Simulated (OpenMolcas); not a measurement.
# A workflow on BrF (bromine fluoride)

Wanted: the energy (HF/ANO-S-MB), then the energy (CASSCF(10,6)/ANO-S-VTZP), then the energy (CASPT2(10,6)/ANO-S-VTZP) of BrF (bromine fluoride). 

Program for the calculation: OpenMolcas 26.06.

## Step 1: Starting point

The species is BrF (2 atoms), meant as a singlet with charge 0. As SMILES, `FBr`. The coordinates come from a PBE0-D4/def2-TZVP relaxation.

Bond lengths: F1–Br2 1.754 Å.

## Step 2: A single-point energy at HF/ANO-S-MB (run 1)

geom.xyz reads:

```xyz
2

F      0.000000     0.000000     0.023210
Br     0.000000     0.000000     1.776730
```

step1.input reads:

```
* BrF Hartree-Fock

&GATEWAY
  Coord=geom.xyz
  Basis=ANO-S-MB
  Group=NoSym

&SEWARD

&SCF
  PrOrbitals=1 1
```

Run with:

```sh
export MOLCAS_MEM=1860
pymolcas step1.input > step1.log
```

What it wrote:

```text
--- Start Module: gateway ---
[...]
--- Stop Module: gateway /rc=_RC_ALL_IS_WELL_ ---
--- Start Module: seward ---
[...]
      Basis functions           23
--- Stop Module: seward /rc=_RC_ALL_IS_WELL_ ---
--- Start Module: scf ---
[...]
       Convergence after   7 Iterations
[...]
::    Total SCF energy                              -2671.7609334465
[...]
      Total spin, S                                     0.0000000000
[...]
      Total electronic charge=   44.000000
      Total            charge=   -0.000000
[...]
      Dipole Moment (debye):
      Origin of the operator (angstrom)=    0.0000    0.0000    1.4365
                   X= -3.0993E-17               Y= -3.9444E-18               Z=  1.4694E+00           Total=  1.4694E+00
      Quadrupole Moment (debye*angstrom):
[...]
--- Stop Module: scf /rc=_RC_ALL_IS_WELL_ ---
[...]
```

It took 1.4 s on 1 thread of Intel Xeon 6975P-C (Granite Rapids), shared host; peak memory 0.37 GiB.

## Step 3: The energy at CASSCF(10,6)/ANO-S-VTZP (run 2)

geom.xyz is that of step 2.

step2.input reads:

```
* BrF CASSCF

&GATEWAY
  COORD=geom.xyz
  BASIS=ANO-S-MB
  GROUP=NoSym

&SEWARD

&RASSCF
  FILEORB=$CurrDir/step1.ScfOrb
  SPIN=1
  NACTEL=10 0 0
  INACTIVE=17
  RAS2=6
  ORBLISTING=Nothing
>>> COPY $Project.RunFile RUNFIL1
>>> COPY $Project.RasOrb INPORB

&GATEWAY
  COORD=geom.xyz
  BASIS=ANO-S-VTZP
  GROUP=NoSym

&SEWARD
>>> COPY $Project.RunFile RUNFIL2

&EXPBAS

&RASSCF
  FILEORB=$Project.ExpOrb
  SPIN=1
  NACTEL=10 0 0
  INACTIVE=17
  RAS2=6
  ORBLISTING=Nothing
  ORBAPPEAR=Compact
```

Run with:

```sh
export MOLCAS_MEM=1860
pymolcas step2.input > step2.log
```

What it wrote:

```text
[...]
      Basis functions           23
[...]
      Number of active orbitals                  6
[...]
      Spin quantum number                      0.0
[...]
      Active orbitals                            6
[...]
      Number of CSFs                            21
[...]
      Number of root(s) required                 1
[...]
      Convergence after  7 iterations
[...]
      printout of CI-coefficients larger than  0.05 for root  1
      energy=   -2671.800245
      conf/sym  111111     Coeff  Weight
             1  222220  -0.97737 0.95526
            16  220222   0.20523 0.04212
      Natural orbitals and occupation numbers for root  1
      sym 1:   1.999798   1.999798   1.915758   1.997578   1.997578   0.089490
      ************************************************************************************************************************
      *                                                    Final results                                                     *
[...]
::    RASSCF root number  1 Total energy:  -2671.80024461
[...]
      Basis functions           59
[...]
      Convergence after 14 iterations
[...]
      Natural orbitals and occupation numbers for root  1
      sym 1:   1.999652   1.999652   1.944459   1.999161   1.999161   0.057915
      ************************************************************************************************************************
      *                                                    Final results                                                     *
[...]
::    RASSCF root number  1 Total energy:  -2671.87916356
[...]
      Dipole Moment (debye):
      Origin of the operator (angstrom)=    0.0000    0.0000    1.4365
                   X=  4.3228E-10               Y= -3.6733E-10               Z=  1.2406E+00           Total=  1.2406E+00
      Quadrupole Moment (debye*angstrom):
[...]
```

Run time: 4.5 s. Hardware: 1 thread of Intel Xeon 6975P-C (Granite Rapids), shared host; peak memory 0.39 GiB.

## Step 4: A single-point energy at CASPT2(10,6)/ANO-S-VTZP (ipea shift 0.25 Eh, pt2 variant SS) (run 3)

geom.xyz is that of step 3.

step3.inp reads:

```
>>> EXPORT MOLCAS_PRINT=2

&GATEWAY
  Coord=geom.xyz
  Basis=ANO-S-VTZP
  Group=NoSym

&SEWARD

&RASSCF
  FileOrb=$CurrDir/step2.RasOrb
  Spin=1
  Nactel=10 0 0
  Inactive=17
  Ras2=6
  OrbListing=Nothing
  OrbAppear=Compact

&CASPT2
  Imaginary=0.2
```

Run with:

```sh
export MOLCAS_MEM=1860
pymolcas step3.inp > step3.log
```

What it wrote:

```text
--- Start Module: gateway ---
[...]
--- Stop Module: gateway /rc=_RC_ALL_IS_WELL_ ---
[...]
      Basis functions           59
[...]
--- Start Module: rasscf ---
[...]
      Number of active orbitals                  6
[...]
      Spin quantum number                      0.0
[...]
      Active orbitals                            6
[...]
      Number of CSFs                            21
[...]
      Number of root(s) required                 1
[...]
      Convergence after  4 iterations
[...]
      printout of CI-coefficients larger than  0.05 for root  1
      energy=   -2671.879164
      conf/sym  111111     Coeff  Weight
             1  222220  -0.98542 0.97104
            16  220222   0.16664 0.02777
      Natural orbitals and occupation numbers for root  1
      sym 1:   1.999652   1.999652   1.944460   1.999161   1.999161   0.057913
      ************************************************************************************************************************
      *                                                    Final results                                                     *
[...]
::    RASSCF root number  1 Total energy:  -2671.87916356
[...]
      Total electronic charge=   44.000000
      Total            charge=   -0.000000
[...]
      Dipole Moment (debye):
      Origin of the operator (angstrom)=    0.0000    0.0000    1.4365
                   X= -1.1776E-09               Y=  6.1796E-10               Z=  1.2407E+00           Total=  1.2407E+00
      Quadrupole Moment (debye*angstrom):
[...]
--- Stop Module: rasscf /rc=_RC_ALL_IS_WELL_ ---
--- Start Module: caspt2 ---
[...]
      E2 (Variational):          -0.3255571154
      Total energy:           -2672.2047206745
[...]
      Reference weight:           0.92152
[...]
::    CASPT2 Root  1     Total energy:  -2672.20472067
[...]
--- Stop Module: caspt2 /rc=_RC_ALL_IS_WELL_ ---
[...]
```

It took 2.5 s on 1 thread of Intel Xeon 6975P-C (Granite Rapids), shared host; peak memory 0.39 GiB.

## Step 5: Summary of results

| quantity | value |
| --- | --- |
| run 1, HF/ANO-S-MB: total energy | -2671.76093 Eh |
| run 1, HF/ANO-S-MB: dipole moment | 1.47 D |
| run 1, HF/ANO-S-MB: HOMO energy | -12.89 eV |
| run 1, HF/ANO-S-MB: LUMO energy | 1.51 eV |
| run 1, HF/ANO-S-MB: HOMO–LUMO gap | 14.41 eV |
| run 2, CASSCF(10,6)/ANO-S-VTZP: total energy | -2671.87916 Eh |
| run 2, CASSCF(10,6)/ANO-S-VTZP: dipole moment (CASSCF density) | 1.24 D |
| run 3, CASPT2(10,6)/ANO-S-VTZP: total energy | -2672.20472 Eh |
| run 3, CASPT2(10,6)/ANO-S-VTZP: dipole moment (CASSCF density) | 1.24 D |
